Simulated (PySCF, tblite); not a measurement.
# C5H11BrOSi: geometry, infrared bands and NMR shifts

Aim: predict the infrared bands and NMR shifts of C5H11BrOSi (`C[Si](C)(C)CC(=O)Br`).

Programs: tblite 0.8.0 and PySCF 2.14.0, with density-fitted response routines of our own. Each step states its level of theory. These are calculated values for one molecule in the gas phase, unless marked as measured. Atoms count from 0, in the outputs and in this text.

### 1 Starting geometry

19 atoms, charge 0, multiplicity 1; geometry from: force field or distance geometry start.

Bonds of the start (Å): C0–Si1 1.86, Si1–C2 1.88, Si1–C3 1.85, Si1–C4 1.83, C4–C5 1.46, C5–O6 1.22, C5–Br7 1.92, C0–H8 1.09, C0–H9 1.14, C0–H10 1.12, C2–H11 1.11, C2–H12 1.13, C2–H13 1.11, C3–H14 1.14, C3–H15 1.12, C3–H16 1.12, C4–H17 1.14, C4–H18 1.13.

### 2 Optimising the geometry with GFN2-xTB

The job: settings as JSON, then the geometry in Å.

```
{"job": {"kind": "relax", "xc": "GFN2-xTB", "basis": "xTB"}, "charge": 0, "multiplicity": 1}
C     -0.755500     1.838300     0.079200
Si    -0.299500     0.043200    -0.049400
C     -1.531900    -0.724500    -1.237900
C     -0.524800    -0.692000     1.632400
C      1.381300    -0.096800    -0.754300
C      2.478000    -0.340100     0.179600
O      2.896700     0.486200     0.971700
Br     3.320300    -2.069200     0.123100
H     -0.078400     2.410100     0.721200
H     -1.836300     1.863700     0.444700
H     -0.772000     2.221000    -0.970400
H     -1.673400     0.041600    -2.028900
H     -2.525000    -0.795800    -0.696500
H     -1.171200    -1.693000    -1.631300
H     -1.342400    -0.098600     2.155500
H      0.352200    -0.606300     2.326800
H     -0.942300    -1.729400     1.616300
H      1.378800    -0.895100    -1.565300
H      1.635800     0.846000    -1.324400
```

Run with:

```bash
> OMP_NUM_THREADS=1 python probes_run.py task.json out
```

The driver reads the jobs from task.json and runs them one after another.

The log of the run:

```text
step      E/eV     max force
  0    -711.51973    3.993
  1    -711.91811    3.513
  2    -712.02765    1.942
  3    -712.09939    0.711
  4    -712.15291    0.687
  5    -712.19037    0.668
  6    -712.21170    0.341
  7    -712.22608    0.301
  8    -712.24296    0.419
  9    -712.25485    0.348
 10    -712.26139    0.208
 11    -712.26525    0.146
 12    -712.26884    0.214
 13    -712.27225    0.188
 14    -712.27596    0.168
 15    -712.28108    0.235
 16    -712.28923    0.401
 17    -712.30066    0.491
 18    -712.31247    0.386
 19    -712.32171    0.187
 20    -712.32729    0.171
 21    -712.33073    0.216
 22    -712.33362    0.176
 23    -712.33553    0.119
 24    -712.33705    0.096
 25    -712.33888    0.159
 26    -712.34136    0.181
 27    -712.34402    0.158
 28    -712.34625    0.126
 29    -712.34818    0.142
 30    -712.35041    0.171
 31    -712.35323    0.180
 32    -712.35629    0.192
 33    -712.35933    0.160
 34    -712.36250    0.195
 35    -712.36576    0.185
 36    -712.36842    0.163
 37    -712.37005    0.117
 38    -712.37100    0.098
 39    -712.37181    0.104
 40    -712.37276    0.110
 41    -712.37386    0.133
 42    -712.37512    0.105
 43    -712.37666    0.152
 44    -712.37857    0.169
 45    -712.38069    0.135
 46    -712.38258    0.130
 47    -712.38385    0.098
 48    -712.38495    0.142
 49    -712.38603    0.116
 50    -712.38792    0.081
 51    -712.38843    0.048
 52    -712.38881    0.041
 53    -712.38898    0.035
 54    -712.38931    0.042
 55    -712.38969    0.068
 56    -712.39010    0.073
 57    -712.39045    0.069
 58    -712.39078    0.044
 59    -712.39114    0.052
 60    -712.39157    0.101
 61    -712.39210    0.093
 62    -712.39266    0.087
 63    -712.39322    0.054
 64    -712.39383    0.087
 65    -712.39453    0.139
 66    -712.39523    0.102
 67    -712.39588    0.089
 68    -712.39624    0.033
 69    -712.39641    0.038
 70    -712.39652    0.034
 71    -712.39664    0.030
 72    -712.39678    0.034
 73    -712.39694    0.046
 74    -712.39706    0.046
 75    -712.39716    0.033
 76    -712.39726    0.023
 77    -712.39738    0.031
 78    -712.39753    0.041
 79    -712.39770    0.045
 80    -712.39786    0.028
 81    -712.39799    0.028
 82    -712.39816    0.037
 83    -712.39842    0.051
 84    -712.39880    0.061
 85    -712.39925    0.047
 86    -712.39963    0.049
 87    -712.39988    0.042
 88    -712.39992    0.041
 89    -712.40011    0.019
 90    -712.40016    0.018
 91    -712.40022    0.014
 92    -712.40024    0.014
 93    -712.40029    0.019
 94    -712.40035    0.026
 95    -712.40043    0.022
 96    -712.40050    0.019
 97    -712.40056    0.018
 98    -712.40062    0.018
 99    -712.40073    0.022
100    -712.40088    0.029
101    -712.40107    0.032
102    -712.40130    0.035
103    -712.40156    0.037
104    -712.40190    0.042
105    -712.40233    0.049
106    -712.40270    0.039
107    -712.40289    0.019
108    -712.40296    0.020
109    -712.40302    0.027
110    -712.40312    0.031
111    -712.40326    0.033
112    -712.40347    0.037
113    -712.40360    0.026
114    -712.40371    0.038
115    -712.40389    0.040
116    -712.40440    0.066
117    -712.40511    0.065
118    -712.40595    0.142
119    -712.40651    0.072
120    -712.40727    0.064
121    -712.40791    0.054
122    -712.40876    0.106
123    -712.40926    0.128
124    -712.40979    0.093
125    -712.41034    0.061
126    -712.41076    0.051
127    -712.41079    0.103
128    -712.41113    0.040
129    -712.41128    0.023
130    -712.41162    0.031
131    -712.41174    0.057
132    -712.41187    0.058
133    -712.41214    0.054
134    -712.41247    0.040
135    -712.41292    0.065
136    -712.41353    0.107
137    -712.41407    0.075
138    -712.41436    0.177
139    -712.41470    0.043
140    -712.41499    0.038
141    -712.41540    0.036
142    -712.41567    0.047
143    -712.41603    0.035
144    -712.41627    0.030
145    -712.41648    0.030
146    -712.41663    0.025
147    -712.41675    0.020
148    -712.41685    0.038
149    -712.41691    0.016
150    -712.41696    0.014
151    -712.41699    0.013
152    -712.41701    0.015
153    -712.41704    0.013
154    -712.41706    0.011
155    -712.41710    0.013
156    -712.41716    0.016
157    -712.41721    0.014
158    -712.41726    0.015
159    -712.41732    0.018
160    -712.41739    0.019
161    -712.41750    0.024
162    -712.41761    0.027
163    -712.41769    0.021
164    -712.41775    0.018
165    -712.41781    0.026
166    -712.41787    0.032
167    -712.41793    0.033
168    -712.41798    0.029
169    -712.41804    0.024
170    -712.41812    0.019
171    -712.41822    0.020
172    -712.41830    0.027
173    -712.41838    0.032
174    -712.41847    0.032
175    -712.41856    0.024
176    -712.41864    0.019
177    -712.41871    0.017
178    -712.41877    0.015
179    -712.41882    0.011
180    -712.41884    0.011
181    -712.41885    0.006
```

Step by step: (not every step is listed)

| step | energy from step 0 (eV) | largest force (eV/Å) |
| --- | --- | --- |
| 0 | 0.0000 | 3.9928 |
| 1 | -0.3984 | 3.5128 |
| 2 | -0.5079 | 1.9415 |
| 3 | -0.5797 | 0.7106 |
| 4 | -0.6332 | 0.6874 |
| 5 | -0.6706 | 0.6682 |
| 6 | -0.6920 | 0.3406 |
| 7 | -0.7064 | 0.3006 |
| 8 | -0.7232 | 0.4194 |
| 24 | -0.8173 | 0.0963 |
| 40 | -0.8530 | 0.1105 |
| 56 | -0.8704 | 0.0734 |
| 72 | -0.8771 | 0.0339 |
| 88 | -0.8802 | 0.0415 |
| 104 | -0.8822 | 0.0425 |
| 120 | -0.8875 | 0.0638 |
| 136 | -0.8938 | 0.1072 |
| 152 | -0.8973 | 0.0154 |
| 168 | -0.8982 | 0.0293 |
| 176 | -0.8989 | 0.0187 |
| 177 | -0.8990 | 0.0165 |
| 178 | -0.8990 | 0.0151 |
| 179 | -0.8991 | 0.0110 |
| 180 | -0.8991 | 0.0109 |
| 181 | -0.8991 | 0.0062 |

Distances of close pairs at the start and the end, largest changes first:

| bond | before (Å) | after (Å) | change (Å) |
| --- | --- | --- | --- |
| Si1–C4 | 1.828 | 1.961 | +0.133 |
| C5–Br7 | 1.924 | 2.009 | +0.084 |
| C0–H9 | 1.141 | 1.086 | -0.056 |
| C4–H17 | 1.138 | 1.085 | -0.053 |
| C3–H14 | 1.138 | 1.086 | -0.052 |
| Si1–C3 | 1.849 | 1.901 | +0.051 |
| C2–H12 | 1.133 | 1.085 | -0.049 |
| C0–Si1 | 1.857 | 1.902 | +0.045 |

The final coordinates are the input of the step that follows.

### 3 Vibrational analysis with GFN2-xTB

The job: settings as JSON, then the geometry in Å.

```
{"job": {"kind": "ir", "xc": "GFN2-xTB", "basis": "xTB"}, "charge": 0, "multiplicity": 1}
C     -0.552813     1.895106     0.252958
Si    -0.409572     0.022409    -0.046296
C     -1.647832    -0.611008    -1.347023
C     -0.538761    -0.972608     1.568039
C      1.338962    -0.273085    -0.883807
C      2.363195     0.100240     0.064902
O      2.830168     1.153539     0.334105
Br     2.973487    -1.472044     1.155801
H      0.333373     2.278453     0.751622
H     -1.409203     2.131073     0.877063
H     -0.665219     2.444593    -0.677580
H     -1.521348    -0.115687    -2.304818
H     -2.664973    -0.428999    -1.017650
H     -1.544813    -1.679090    -1.512220
H     -1.555686    -0.960798     1.949352
H      0.103787    -0.563681     2.342675
H     -0.253415    -2.011482     1.426417
H      1.415032    -1.310704    -1.190052
H      1.395826     0.383025    -1.750950
```

The log of the run:

```text
mode    cm-1     km/mol
  1      22.1      0.60
  2      61.3      0.17
  3      94.9      0.55
  4     106.0      1.30
  5     111.5      0.06
  6     133.8      0.33
  7     142.3      0.34
  8     152.9      0.19
  9     184.8      5.20
 10     192.5      7.86
 11     216.6     12.97
 12     308.5      1.04
 13     338.5      0.02
 14     489.8     56.82
 15     559.9     33.89
 16     632.3      4.31
 17     685.4     53.58
 18     748.4      2.44
 19     750.5      9.45
 20     778.2      1.38
 21     780.7      7.33
 22     797.0      1.31
 23     805.7      4.32
 24     858.3    167.29
 25     869.1    385.20
 26     872.6    227.06
 27    1054.1    250.28
 28    1120.5     27.68
 29    1128.9    228.81
 30    1373.0     21.69
 31    1374.3     30.42
 32    1378.5      9.97
 33    1431.3     10.88
 34    1465.9      7.74
 35    1470.7      2.55
 36    1471.1      0.92
 37    1475.6      3.09
 38    1477.6      3.47
 39    1483.3      0.98
 40    1845.3    512.79
 41    2998.7      7.72
 42    3035.3     13.60
 43    3037.3     11.56
 44    3039.2      2.22
 45    3040.4     37.05
 46    3042.1      8.32
 47    3044.6      7.63
 48    3046.1      5.05
 49    3047.0     31.87
 50    3050.6     28.10
 51    3061.3     30.94
```

The strongest bands and the atoms that carry them (share of the mass-weighted mode):

| cm⁻¹ | km/mol | atoms |
| --- | --- | --- |
| 490 | 56.8 | C5 40 %, C4 17 %, O6 15 %, Si1 10 % |
| 685 | 53.6 | C4 23 %, Si1 18 %, C2 15 % |
| 858 | 167.3 | Si1 23 %, H15 13 %, H10 13 %, H8 10 % |
| 869 | 385.2 | Si1 17 %, H13 11 %, H12 10 % |
| 873 | 227.1 | Si1 21 %, H11 10 % |
| 1054 | 250.3 | C4 42 %, C5 26 %, O6 15 %, H17 15 % |
| 1129 | 228.8 | H17 66 %, C4 18 %, H18 11 % |
| 1845 | 512.8 | C5 62 %, O6 37 % |

### 4 Shielding tensors: PBE0/pcSseg-1

The job, as its differences from that of step 3:

```diff
@@ -1,2 +1,2 @@
-{"job": {"kind": "ir", "xc": "GFN2-xTB", "basis": "xTB"}, "charge": 0, "multiplicity": 1}
+{"job": {"kind": "nmr", "xc": "PBE0", "basis": "pcSseg-1"}, "charge": 0, "multiplicity": 1}
 C     -0.552813     1.895106     0.252958
```

Level: GIAO PBE0/pcSseg-1 NMR shielding, non-relativistic, gas phase.

The log of the run:

```text
coarse grid: 72016 points
cycle   1  E = -3134.8402089774  dE = -4.968e-01  |g| = 1.123e+00  |ddm| = 3.908e+00
cycle   2  E = -3134.2723164414  dE =  5.679e-01  |g| = 1.972e+00  |ddm| = 1.965e+00
cycle   3  E = -3134.9792000705  dE = -7.069e-01  |g| = 4.616e-01  |ddm| = 1.718e+00
cycle   4  E = -3135.0200823488  dE = -4.088e-02  |g| = 1.192e-01  |ddm| = 4.518e-01
cycle   5  E = -3135.0231289916  dE = -3.047e-03  |g| = 3.506e-02  |ddm| = 1.196e-01
cycle   6  E = -3135.0233591556  dE = -2.302e-04  |g| = 1.311e-02  |ddm| = 4.324e-02
cycle   7  E = -3135.0234058030  dE = -4.665e-05  |g| = 2.220e-03  |ddm| = 1.706e-02
cycle   8  E = -3135.0234071127  dE = -1.310e-06  |g| = 6.628e-04  |ddm| = 3.245e-03
final grid: 151344 points
cycle   9  E = -3135.0233898596  dE = -6.343e-08  |g| = 7.972e-04  |ddm| = 3.058e-03
cycle  10  E = -3135.0233897001  dE =  1.596e-07  |g| = 1.225e-03  |ddm| = 1.899e-03
cycle  11  E = -3135.0233899876  dE = -2.876e-07  |g| = 2.621e-04  |ddm| = 1.133e-03
cycle  12  E = -3135.0233900014  dE = -1.379e-08  |g| = 2.501e-05  |ddm| = 2.273e-04
cycle  13  E = -3135.0233900016  dE = -1.392e-10  |g| = 7.563e-06  |ddm| = 2.742e-05
converged SCF energy = -3135.0233900016

GIAO shielding tensors (ppm)
atom      isotropic    diamagn.    paramagn.     s11        s22        s33       span
  0 C      190.117     255.576     -65.460    183.280    190.064    197.005     13.725
  1 Si     341.261     881.114    -539.853    325.292    338.854    359.637     34.346
  2 C      186.676     254.820     -68.144    181.831    184.380    193.818     11.986
  3 C      186.679     254.586     -67.907    183.956    185.300    190.780      6.825
  4 C      140.858     258.158    -117.300    114.411    124.994    183.170     68.759
  5 C       -0.175     251.104    -251.279   -103.724     37.366     65.832    169.556
  6 O     -249.690     398.315    -648.005   -590.332   -326.932    168.194    758.526
  7 Br    1520.598    3124.261   -1603.662    726.587    993.715   2841.493   2114.907
  8 H       31.056      32.348      -1.292     25.607     30.106     37.456     11.848
  9 H       31.665      31.178       0.487     26.967     28.839     39.189     12.223
 10 H       31.752      31.680       0.072     27.321     28.580     39.355     12.033
 11 H       31.616      31.445       0.171     27.067     29.115     38.667     11.599
 12 H       31.501      30.742       0.759     27.054     28.575     38.873     11.819
 13 H       31.531      31.365       0.166     26.855     29.432     38.307     11.452
 14 H       31.492      30.845       0.647     26.808     28.582     39.086     12.278
 15 H       31.003      31.353      -0.351     26.620     29.534     36.855     10.235
 16 H       31.068      31.070      -0.002     26.583     29.324     37.297     10.714
 17 H       28.968      32.143      -3.175     24.730     30.857     31.317      6.588
 18 H       29.343      32.572      -3.229     25.699     28.203     34.127      8.429
```

It took 2.2 min on 1 thread, shared host.

Shifts follow as δ = σ(reference) − σ, with reference shieldings (ppm) from runs at the same level and on the same kind of geometry: 1H TMS 31.72, 13C TMS 186.9, 29Si TMS 349.2, 17O H2O 336.1, 79Br HBr 2622. The references are single molecules in the gas phase, so shifts against H2O, NH3, PH3, H3PO4 or CFCl3 are not on the usual liquid scales and can be off by tens of ppm. Atoms listed in one row are averaged.

| atoms | environment | σ (ppm) | δ (ppm) | δ scaled to CDCl3 |
| --- | --- | --- | --- | --- |
| C5 | carbonyl carbon | -0.2 | 187.1 | 165.8 |
| C4 | sp3 CH2 bonded to Si, α to a carbonyl | 140.9 | 46.1 | 43.0 |
| C0, C2, C3 | methyl carbon bonded to Si | 187.8 | -0.9 | -2.8 |
| H17, H18 | hydrogen on an sp3 CH2 bonded to Si, α to a carbonyl | 29.16 | 2.56 | 2.52 |
| H8, H9, H10, H11, H12 and 4 more | hydrogen on a methyl carbon bonded to Si | 31.41 | 0.31 | 0.40 |
| Si1 | silicon bonded to 4 C | 341.3 | 7.9 | – |
| O6 | carbonyl oxygen | -249.7 | 585.8 | – |
| Br7 | bromine bonded to C | 1521 | 1101 | – |

The scaled column applies a straight-line fit of computed shieldings to shifts measured in CDCl3, with any fitted terms for Cl, Br or S neighbours (root-mean-square error 0.16 ppm for H, 1.9 ppm for C).

Charges from the same density, by scheme (e):

| atoms | Mulliken | IAO | Hirshfeld | ESP fit |
| --- | --- | --- | --- | --- |
| C0, C2, C3 | -0.61 | -0.72 | -0.22 | -0.70 |
| Si1 | 0.90 | 1.09 | 0.43 | 0.92 |
| C4 | -0.46 | -0.58 | -0.16 | -0.33 |
| C5 | 0.24 | 0.35 | 0.18 | 0.36 |
| O6 | -0.29 | -0.35 | -0.19 | -0.35 |
| Br7 | -0.22 | -0.16 | -0.09 | -0.18 |

Mayer bond orders: C0–Si1 1.00, Si1–C2 0.98, Si1–C3 1.01, Si1–C4 0.77, C4–C5 1.02, C5–O6 2.04, C5–Br7 0.89.

### 5 What came out

| quantity | value |
| --- | --- |
| strongest single infrared mode (GFN2-xTB) | 1845 cm⁻¹, 513 km/mol |
| zero-point energy (GFN2-xTB) | 92.5 kcal/mol |
| 13C shifts against TMS (PBE0/pcSseg-1, means over atoms taken as alike) | 187.1, 46.1, -0.9 ppm |
| 1H shifts against TMS (PBE0/pcSseg-1, means over atoms taken as alike) | 2.56, 0.31 ppm |
| 29Si shifts against TMS (PBE0/pcSseg-1) | 7.9 ppm |
| 17O shifts against H2O (PBE0/pcSseg-1) | 585.8 ppm |
| 79Br shifts against HBr (PBE0/pcSseg-1) | 1101 ppm |

In words: Relaxing lowered the energy by 0.899 eV in 181 steps; the close pair that moved most is Si1–C4, from 1.828 to 1.961 Å. No mode is imaginary among the 51: a minimum at this level. The strongest single mode, at 1845 cm⁻¹, moves mainly C5 and O6. Unscaled tight-binding wavenumbers are off by several per cent, some by more. Its intensities can rank the bands wrongly. C5 stands next to heavy halogen, whose spin-orbit shielding this run leaves out, so the computed shift lies too far downfield, most of all for carbon beside Br or I. H17, H18 (mean) (hydrogen on an sp3 CH2 bonded to Si, α to a carbonyl) lies farthest downfield among hydrogen, at 2.56 ppm; α to C=O. At PBE0/pcSseg-1: The widest tensor belongs to Br7: span 2115 ppm, with a paramagnetic part of -1604 ppm. Spin-orbit coupling is left out, which matters for shieldings and couplings at and beside the heavy atoms.
